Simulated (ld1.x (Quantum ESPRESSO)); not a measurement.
**Pseudopotential generation for Mo: PAW, PBEsol**

Do these settings give a usable potential? It is generated, then checked for transferability, scattering, ghosts and hardness.

The numbers are computed with ld1.x (Quantum ESPRESSO) 7.5 (PBEsol, scalar-relativistic, spin-unpolarised reference atom).

**1. The atom and the settings**

Typed settings, in words:

```
element                 : molybdenum (Mo, Z = 42)
type                    : PAW
frozen core             : [Ar] 3d10
valence charge          : 14
reference configuration : 4s2 4p6 4d5 5s1 5p0
partial waves           : 4s (bound): rcut 1.70, rcutus 2.05 bohr; 5s (bound): rcut 1.70, rcutus 2.05 bohr; 4p (bound): rcut 1.95, rcutus 2.35 bohr; 5p (bound, empty): rcut 1.95, rcutus 2.35 bohr; 4d (bound): rcut 1.35, rcutus 1.55 bohr; 4d channel at 0.05 Ry: rcut 1.35, rcutus 1.55 bohr
local potential         : all-electron potential smoothed inside 1.20 bohr (lloc = -2)
core correction         : not asked for
augmentation charge     : BG, radius 1.05 bohr
```

An earlier all-electron run gives the scale for the radii.

All-electron outer shells of the reference configuration (PBEsol, scalar-relativistic, ld1.x):

| shell | level (eV) | outermost node (bohr) | outermost maximum (bohr) |
| --- | --- | --- | --- |
| 3p | -378.97 | 0.17 | 0.38 |
| 3d | -220.99 | – | 0.32 |
| 4s | -64.30 | 0.51 | 0.99 |
| 4p | -38.46 | 0.52 | 1.06 |
| 5s | -4.12 | 1.34 | 2.93 |
| 4d | -3.77 | 0.53 | 1.38 |
| 5p | -1.01 | 1.54 | 4.05 |

**2. The generation run**

Mo.in reads:

```
 &input
   title='Mo', zed=42., rel=1, dft='PBESOL', iswitch=3,
   config='[Kr] 4d5 5s1 5p0',
   nld=3, rlderiv=2.55, eminld=-7.0, emaxld=5.0, deld=0.02
 /
 &inputp
   pseudotype=3, lpaw=.true., tm=.true., lloc=-2, rcloc=1.20,
   nlcc=.false.,
   which_augfun='BG', rmatch_augfun=1.05,
   file_pseudopw='Mo.UPF', file_wfcaegen='ae.wfc', file_wfcncgen='nc.wfc', file_beta='beta', file_chi='chi', file_wfcusgen='us.wfc'
 /
6
4S  1  0   2.00   0.00  1.70  2.05  0.0
5S  2  0   1.00   0.00  1.70  2.05  0.0
4P  2  1   6.00   0.00  1.95  2.35  0.0
5P  3  1   0.00   0.00  1.95  2.35  0.0
4D  3  2   5.00   0.00  1.35  1.55  0.0
4D  3  2   0.00   0.05  1.35  1.55  0.0
 &test
   configts(1)='4s2 4p6 4d5 5s1 5p0'
 /
```

Launch:

```bash
ld1.x < Mo.in > Mo.out
```

What the program wrote to Mo.out (without the banner and most projector matrices):

```text
     Program LD1 v.7.5
     --------------------------- All-electron run ----------------------------

     Mo
     scalar relativistic calculation

     atomic number is 42.00
     dft =PBESOL   lsd =0 sic =0 latt =0  beta=0.20 tr2=1.0E-14
     Exchange-correlation= PBESOL
                           (   1   4  10   8   0   0   0)
     mesh =1229 r(mesh) = 100.71859 a.u. xmin = -7.00 dx = 0.01250
     1 Ry =  13.60569312 eV, c = 137.03599908

     n l     nl                  e(Ry)          e(Ha)          e(eV)
     1 0     1S 1( 2.00)     -1456.0281      -728.0141    -19810.2720
     2 0     2S 1( 2.00)      -205.6538      -102.8269     -2798.0630
     2 1     2P 1( 6.00)      -183.8881       -91.9441     -2501.9257
     3 0     3S 1( 2.00)       -34.9849       -17.4924      -475.9934
     3 1     3P 1( 6.00)       -27.8537       -13.9268      -378.9688
     4 0     4S 1( 2.00)        -4.7261        -2.3630       -64.3016
     4 1     4P 1( 6.00)        -2.8264        -1.4132       -38.4556
     3 2     3D 1(10.00)       -16.2421        -8.1210      -220.9849
     4 2     4D 1( 5.00)        -0.2770        -0.1385        -3.7689
     5 0     5S 1( 1.00)        -0.3027        -0.1514        -4.1187
     5 1     5P 1( 0.00)        -0.0743        -0.0372        -1.0109

     final scf error:  6.4E-15 reached in  28 iterations

     Etot =   -8092.877416 Ry,   -4046.438708 Ha, -110109.206599 eV

     Ekin =    8343.784045 Ry,    4171.892022 Ha,  113522.965195 eV
     Encl =  -19508.780444 Ry,   -9754.390222 Ha, -265430.479923 eV
     Eh   =    3314.617623 Ry,    1657.308811 Ha,   45097.670196 eV
     Exc  =    -242.498639 Ry,    -121.249320 Ha,   -3299.362067 eV

     normalization and overlap integrals

     s(1S/1S) =  1.000000  <r> =   0.0352  <r2> =    0.0017  r(max) =   0.0229
     s(2S/2S) =  1.000000  <r> =   0.1538  <r2> =    0.0279  r(max) =   0.1303
     s(2P/2P) =  1.000000  <r> =   0.1340  <r2> =    0.0219  r(max) =   0.1041
     s(3S/3S) =  1.000000  <r> =   0.4292  <r2> =    0.2110  r(max) =   0.3819
     s(3P/3P) =  1.000000  <r> =   0.4308  <r2> =    0.2161  r(max) =   0.3771
     s(4S/4S) =  1.000000  <r> =   1.1072  <r2> =    1.3910  r(max) =   0.9874
     s(4P/4P) =  1.000000  <r> =   1.2378  <r2> =    1.7605  r(max) =   1.0643
     s(3D/3D) =  1.000000  <r> =   0.4154  <r2> =    0.2076  r(max) =   0.3206
     s(4D/4D) =  1.000000  <r> =   2.0000  <r2> =    5.0686  r(max) =   1.3838
     s(5S/5S) =  1.000000  <r> =   3.5661  <r2> =   14.6534  r(max) =   2.9295
     s(5P/5P) =  1.000000  <r> =   5.3178  <r2> =   33.6723  r(max) =   4.0545

     ------------------------ End of All-electron run ------------------------

     --------------------- Generating PAW atomic setup --------------------

      Generating local potential from pseudized AE potential:
      Matching radius rcloc =   1.2000
      Enforcing V''(0)=0 (lloc=-2)

      Local pseudo, rcloc= 1.206 Estimated cut-off energy=    21.35 Ry

      Computing core charge for PAW:

       r > 0.72 : true rho core
       r < 0.72 : rho core = a sin(br)/r    a=  27.12  b=   3.75

      Integrated core pseudo-charge :   6.66
      Wfc-us  4S rcutus= 2.039  Estimated cut-off energy=    13.64 Ry
      Wfc-us  5S rcutus= 2.039  Estimated cut-off energy=    27.87 Ry
      Wfc-us  4P rcutus= 2.369  Estimated cut-off energy=    15.64 Ry
      Wfc-us  5P rcutus= 2.369  Estimated cut-off energy=    29.40 Ry
      Wfc-us  4D rcutus= 1.549  Estimated cut-off energy=    46.72 Ry
      Wfc-us  4D rcutus= 1.549  Estimated cut-off energy=    47.44 Ry

     Required augmentation: BG   radius:    1.050000
     Message from routine us2paw:
     WARNING: using Bloechl style augmentation functions is not a good idea, as analytical overlap are not implemented in pwscf: use BESSEL or GAUSS instead.
     Message from routine us2paw:
     WARNING: using Bloechl style augmentation functions is not a good idea, as analytical overlap are not implemented in pwscf: use BESSEL or GAUSS instead.
     Message from routine us2paw:
     WARNING: using Bloechl style augmentation functions is not a good idea, as analytical overlap are not implemented in pwscf: use BESSEL or GAUSS instead.
     Message from routine us2paw:
     WARNING: using Bloechl style augmentation functions is not a good idea, as analytical overlap are not implemented in pwscf: use BESSEL or GAUSS instead.
     [... 1 repeated line left out ...]
     WARNING: using Bloechl style augmentation functions is not a good idea, as analytical overlap are not implemented in pwscf: use BESSEL or GAUSS instead.
     [... 1 repeated line left out ...]
     WARNING: using Bloechl style augmentation functions is not a good idea, as analytical overlap are not implemented in pwscf: use BESSEL or GAUSS instead.
     [... 1 repeated line left out ...]
     WARNING: using Bloechl style augmentation functions is not a good idea, as analytical overlap are not implemented in pwscf: use BESSEL or GAUSS instead.
     [... 1 repeated line left out ...]
     WARNING: using Bloechl style augmentation functions is not a good idea, as analytical overlap are not implemented in pwscf: use BESSEL or GAUSS instead.
     [... 1 repeated line left out ...]
     WARNING: using Bloechl style augmentation functions is not a good idea, as analytical overlap are not implemented in pwscf: use BESSEL or GAUSS instead.
     [... 1 repeated line left out ...]
     WARNING: using Bloechl style augmentation functions is not a good idea, as analytical overlap are not implemented in pwscf: use BESSEL or GAUSS instead.
     [... 1 repeated line left out ...]
     WARNING: using Bloechl style augmentation functions is not a good idea, as analytical overlap are not implemented in pwscf: use BESSEL or GAUSS instead.
     [... 1 repeated line left out ...]
     WARNING: using Bloechl style augmentation functions is not a good idea, as analytical overlap are not implemented in pwscf: use BESSEL or GAUSS instead.
     [... 1 repeated line left out ...]
     WARNING: using Bloechl style augmentation functions is not a good idea, as analytical overlap are not implemented in pwscf: use BESSEL or GAUSS instead.
     [... 1 repeated line left out ...]
     WARNING: using Bloechl style augmentation functions is not a good idea, as analytical overlap are not implemented in pwscf: use BESSEL or GAUSS instead.
     [... 1 repeated line left out ...]
     WARNING: using Bloechl style augmentation functions is not a good idea, as analytical overlap are not implemented in pwscf: use BESSEL or GAUSS instead.
     [... 1 repeated line left out ...]
     WARNING: using Bloechl style augmentation functions is not a good idea, as analytical overlap are not implemented in pwscf: use BESSEL or GAUSS instead.
     [... 1 repeated line left out ...]
     WARNING: using Bloechl style augmentation functions is not a good idea, as analytical overlap are not implemented in pwscf: use BESSEL or GAUSS instead.
     [... 1 repeated line left out ...]
     WARNING: using Bloechl style augmentation functions is not a good idea, as analytical overlap are not implemented in pwscf: use BESSEL or GAUSS instead.
     [... 1 repeated line left out ...]
     WARNING: using Bloechl style augmentation functions is not a good idea, as analytical overlap are not implemented in pwscf: use BESSEL or GAUSS instead.
     [... 1 repeated line left out ...]
     WARNING: using Bloechl style augmentation functions is not a good idea, as analytical overlap are not implemented in pwscf: use BESSEL or GAUSS instead.
     [... 1 repeated line left out ...]
     WARNING: using Bloechl style augmentation functions is not a good idea, as analytical overlap are not implemented in pwscf: use BESSEL or GAUSS instead.
     [... 1 repeated line left out ...]
     WARNING: using Bloechl style augmentation functions is not a good idea, as analytical overlap are not implemented in pwscf: use BESSEL or GAUSS instead.
     [... 1 repeated line left out ...]
     WARNING: using Bloechl style augmentation functions is not a good idea, as analytical overlap are not implemented in pwscf: use BESSEL or GAUSS instead.
     [... 1 repeated line left out ...]
     WARNING: using Bloechl style augmentation functions is not a good idea, as analytical overlap are not implemented in pwscf: use BESSEL or GAUSS instead.
     [... 1 repeated line left out ...]
     WARNING: using Bloechl style augmentation functions is not a good idea, as analytical overlap are not implemented in pwscf: use BESSEL or GAUSS instead.
     [... 1 repeated line left out ...]
     WARNING: using Bloechl style augmentation functions is not a good idea, as analytical overlap are not implemented in pwscf: use BESSEL or GAUSS instead.
     [... 1 repeated line left out ...]
     WARNING: using Bloechl style augmentation functions is not a good idea, as analytical overlap are not implemented in pwscf: use BESSEL or GAUSS instead.
     Gaussians generated with zeta:    28.698980

     Estimated PAW energy = -358.695813 Ryd

     The PAW screened D coefficients
     5.05501     4.77677     0.00000     0.00000     0.00000     0.00000
     4.77677     2.97806     0.00000     0.00000     0.00000     0.00000
     0.00000     0.00000    -1.10223     1.13354     0.00000     0.00000
     0.00000     0.00000     1.13354     0.81690     0.00000     0.00000
     0.00000     0.00000     0.00000     0.00000     0.13928     0.11266
     0.00000     0.00000     0.00000     0.00000     0.11266     0.09151

     The PAW descreened D coefficients (US)
     2.97257    -4.26913     0.00000     0.00000     0.00000     0.00000
    -4.26913    -4.28998     0.00000     0.00000     0.00000     0.00000
     0.00000     0.00000    14.04435    -3.67901     0.00000     0.00000
     0.00000     0.00000    -3.67901    -5.24640     0.00000     0.00000
     0.00000     0.00000     0.00000     0.00000     0.38096     0.33514
     0.00000     0.00000     0.00000     0.00000     0.33514     0.29392

     ------------------- End of pseudopotential generation -------------------

     [... the all-electron block is printed once more ...]


     Computing logarithmic derivative in   2.53730
     Computing logarithmic derivative in   2.53730
     Computing the partial wave expansion
     R is outside the sphere for l=    0 j= 0.00
     R is outside the sphere for l=    0 j= 0.00
     R is outside the sphere for l=    1 j= 0.00
     R is outside the sphere for l=    1 j= 0.00
     R is outside the sphere for l=    2 j= 0.00
     R is outside the sphere for l=    2 j= 0.00

     ---------------------- Testing the pseudopotential ----------------------

     Mo
     scalar relativistic calculation

     atomic number is 42.00   valence charge is 14.00
     dft = SLA  PW   PSX  PSC   lsd =0 sic =0 latt =0  beta=0.20 tr2=1.0E-14
     mesh =1229 r(mesh) = 100.71859 xmin = -7.00 dx = 0.01250

     n l     nl             e AE (Ry)        e PS (Ry)    De AE-PS (Ry)
     1 0     4S   1( 2.00)       -4.72608       -4.72608       -0.00000
     2 1     4P   1( 6.00)       -2.82644       -2.82644        0.00001
     3 2     4D   1( 5.00)       -0.27701       -0.27700       -0.00000
     2 0     5S   1( 1.00)       -0.30272       -0.30271       -0.00000
     3 1     5P   1( 0.00)       -0.07430       -0.07430       -0.00000

     eps = 8.3E-15  iter =  9

     Etot =   -8092.877416 Ry,   -4046.438708 Ha, -110109.206599 eV
     Etotps =  -358.695805 Ry,    -179.347903 Ha,   -4880.305048 eV

     Ekin =     192.546788 Ry,      96.273394 Ha,    2619.732505 eV
     Encl =    -421.560497 Ry,    -210.780248 Ha,   -5735.622748 eV
     Ehrt =     112.816517 Ry,      56.408259 Ha,    1534.946911 eV
     Ecxc =    -242.498613 Ry,    -121.249307 Ha,   -3299.361716 eV

     ---------------------- End of pseudopotential test ----------------------
```

Wall time 1.3 s (1 thread of Neoverse-V1, shared host). This counts the later configuration tests of the new file too.

All-electron and pseudo partial waves u(r) = r·R(r), from the program's wave files:

```tsv
r (bohr)	5s AE	5s PS	4s AE	4s PS
0.118	0.1023	0.2130	0.3633	0.2269
0.235	-0.1054	0.4038	-0.3657	0.4407
0.353	-0.1575	0.5574	-0.5757	0.6344
0.470	-0.0386	0.6587	-0.1938	0.7961
0.588	0.1134	0.7027	0.3292	0.9218
0.705	0.2210	0.6891	0.7440	1.0056
0.822	0.2664	0.6251	0.9939	1.0477
0.940	0.2560	0.5209	1.0966	1.0496
1.058	0.2044	0.3912	1.0902	1.0152
1.175	0.1283	0.2516	1.0176	0.9515
1.292	0.0398	0.1136	0.9105	0.8661
1.410	-0.0526	-0.0146	0.7898	0.7662
1.528	-0.1421	-0.1265	0.6702	0.6608
1.645	-0.2242	-0.2200	0.5604	0.5581
1.763	-0.2985	-0.2983	0.4620	0.4621
1.880	-0.3628	-0.3630	0.3779	0.3781
1.998	-0.4181	-0.4181	0.3062	0.3062
2.115	-0.4639	-0.4639	0.2470	0.2470
2.232	-0.5012	-0.5012	0.1983	0.1983
2.350	-0.5310	-0.5310	0.1583	0.1583
2.468	-0.5538	-0.5538	0.1259	0.1259
2.585	-0.5703	-0.5703	0.1001	0.1001
2.702	-0.5812	-0.5812	0.0794	0.0794
2.820	-0.5874	-0.5874	0.0627	0.0627
2.938	-0.5894	-0.5894	0.0494	0.0494
3.055	-0.5877	-0.5877	0.0390	0.0390
```

**3. Transferability test**

Mo.test.in reads:

```
 &input
   title='Mo', zed=42., rel=1, dft='PBESOL', iswitch=2,
   config='[Kr] 4d5 5s1 5p0'
 /
 &test
   file_pseudo='Mo.UPF', nconf=8,
   configts(1)='4s2 4p6 4d5 5s1 5p0',
   configts(2)='4s2 4p6 4d5 5s0 5p0',
   configts(3)='4s2 4p6 4d4 5s0 5p0',
   configts(4)='4s2 4p6 4d3 5s0 5p0',
   configts(5)='4s2 4p6 4d4 5s2 5p0',
   configts(6)='4s2 4p6 4d4 5s1 5p1',
   configts(7)='4s2 4p6 4d2 5s0 5p0',
   configts(8)='4s1 4p6 4d5 5s1 5p0'
 /
```

Launch:

```bash
ld1.x < Mo.test.in > Mo.test.out
```

Mo.test.out, the pseudopotential blocks:

```text
     ---------------------- Testing the pseudopotential ----------------------

     Mo
     scalar relativistic calculation

     atomic number is 42.00   valence charge is 14.00
     dft =SLA  PW   PSX  PSC   lsd =0 sic =0 latt =0  beta=0.20 tr2=1.0E-14
     mesh =1229 r(mesh) = 100.71859 xmin = -7.00 dx = 0.01250

     n l     nl             e AE (Ry)        e PS (Ry)    De AE-PS (Ry)
     1 0     4S   1( 2.00)       -4.72608       -4.72608       -0.00000
     2 1     4P   1( 6.00)       -2.82644       -2.82644        0.00001
     3 2     4D   1( 5.00)       -0.27701       -0.27700       -0.00000
     2 0     5S   1( 1.00)       -0.30272       -0.30271       -0.00000
     3 1     5P   1( 0.00)       -0.07430       -0.07430       -0.00000

     eps = 8.5E-15  iter =  9

     Etot =   -8092.877416 Ry,   -4046.438708 Ha, -110109.206599 eV
     Etotps =  -358.695805 Ry,    -179.347903 Ha,   -4880.305048 eV

     Ekin =     192.546788 Ry,      96.273394 Ha,    2619.732506 eV
     Encl =    -421.560497 Ry,    -210.780248 Ha,   -5735.622749 eV
     Ehrt =     112.816517 Ry,      56.408259 Ha,    1534.946911 eV
     Ecxc =    -242.498613 Ry,    -121.249307 Ha,   -3299.361716 eV

     ---------------------- End of pseudopotential test ----------------------
```

7 tests gave no usable energy difference (4s2 4p6 4d5 5s0 5p0; 4s2 4p6 4d4 5s0 5p0; 4s2 4p6 4d3 5s0 5p0; 4s2 4p6 4d4 5s2 5p0; others); the test run stopped with "negative rho".

**4. Logarithmic derivatives**

Taken from the files of the generation run. The phase is arctan(r·u′/u) with u = r·R, unwrapped, with energies in Ry. A pole is an energy at which the radial function vanishes at the test radius. The pseudo phase is shifted by a multiple of π to meet the all-electron one at the reference energy. Levels narrower than the energy grid can be missing from the poles. Left out: p, where the overlap operator is not positive , so their phases aren't trusted. The last column is the largest difference on the grid between −1 and +1 Ry.

| channel | radius (bohr) | reference (Ry) | poles AE | poles PS | window around the reference with phases within 0.05 rad (Ry) | largest difference near zero (rad) |
| --- | --- | --- | --- | --- | --- | --- |
| s | 2.54 | -0.30 | -4.67, 3.14 | -4.67, 3.16 | the whole range | 0.001 |
| d | 2.54 | -0.28 | 0.33 | 0.33 | the whole range | 0.000 |

Phases (rad) along the scan:

```tsv
E (Ry)	s AE	s PS	d AE	d PS
-7.00	1.405	1.405	1.421	1.421
-6.48	1.395	1.395	1.415	1.415
-5.96	1.382	1.382	1.408	1.408
-5.44	1.359	1.359	1.400	1.400
-4.92	1.245	1.245	1.391	1.391
-4.40	-1.725	-1.725	1.379	1.379
-3.88	-1.772	-1.772	1.366	1.366
-3.36	-1.801	-1.800	1.349	1.349
-2.84	-1.832	-1.831	1.327	1.327
-2.32	-1.871	-1.871	1.295	1.295
-1.80	-1.929	-1.929	1.244	1.244
-1.28	-2.023	-2.023	1.143	1.143
-0.76	-2.204	-2.204	0.804	0.804
-0.24	-2.652	-2.652	-0.997	-0.997
0.28	-3.602	-3.602	-1.549	-1.549
0.80	-4.218	-4.217	-1.700	-1.700
1.32	-4.457	-4.455	-1.805	-1.805
1.84	-4.573	-4.572	-1.929	-1.931
2.36	-4.643	-4.641	-2.153	-2.156
2.88	-4.692	-4.690	-2.734	-2.749
3.40	-4.731	-4.729	-3.780	-3.798
3.92	-4.765	-4.763	-4.274	-4.282
4.44	-4.799	-4.796	-4.463	-4.468
4.96	-4.835	-4.832	-4.559	-4.564
```

**5. Plane-wave convergence, by spherical Bessel functions**

This step uses the generator's waves and projectors in a separate script. Basis: spherical Bessel functions vanishing at 20 bohr, q² up to the cutoff; potential fixed at the reference.

No cutoffs are read. The overlap operator is not positive in p (lowest eigenvalue -0.378), so the test is not defined there. The ghost test is not conclusive.

**6. Results**

| quantity | value |
| --- | --- |
| cutoffs | not determined |
| bound ghosts | not determined |
| configuration tests | no usable energy difference |
| largest phase difference near zero energy, channels read | 0.001 rad |
| lowest eigenvalue of the overlap (Bessel basis) | -0.378 (p) |

The overlap operator is not positive definite in p, so a plane-wave run would break down once the basis is large enough. The test run broke off, so later configurations gave nothing; no test gave an energy difference. No cutoffs are read. Ghosts could not be judged. Near zero energy the phases of the channels with partial waves that could be evaluated agree within 0.001 rad.
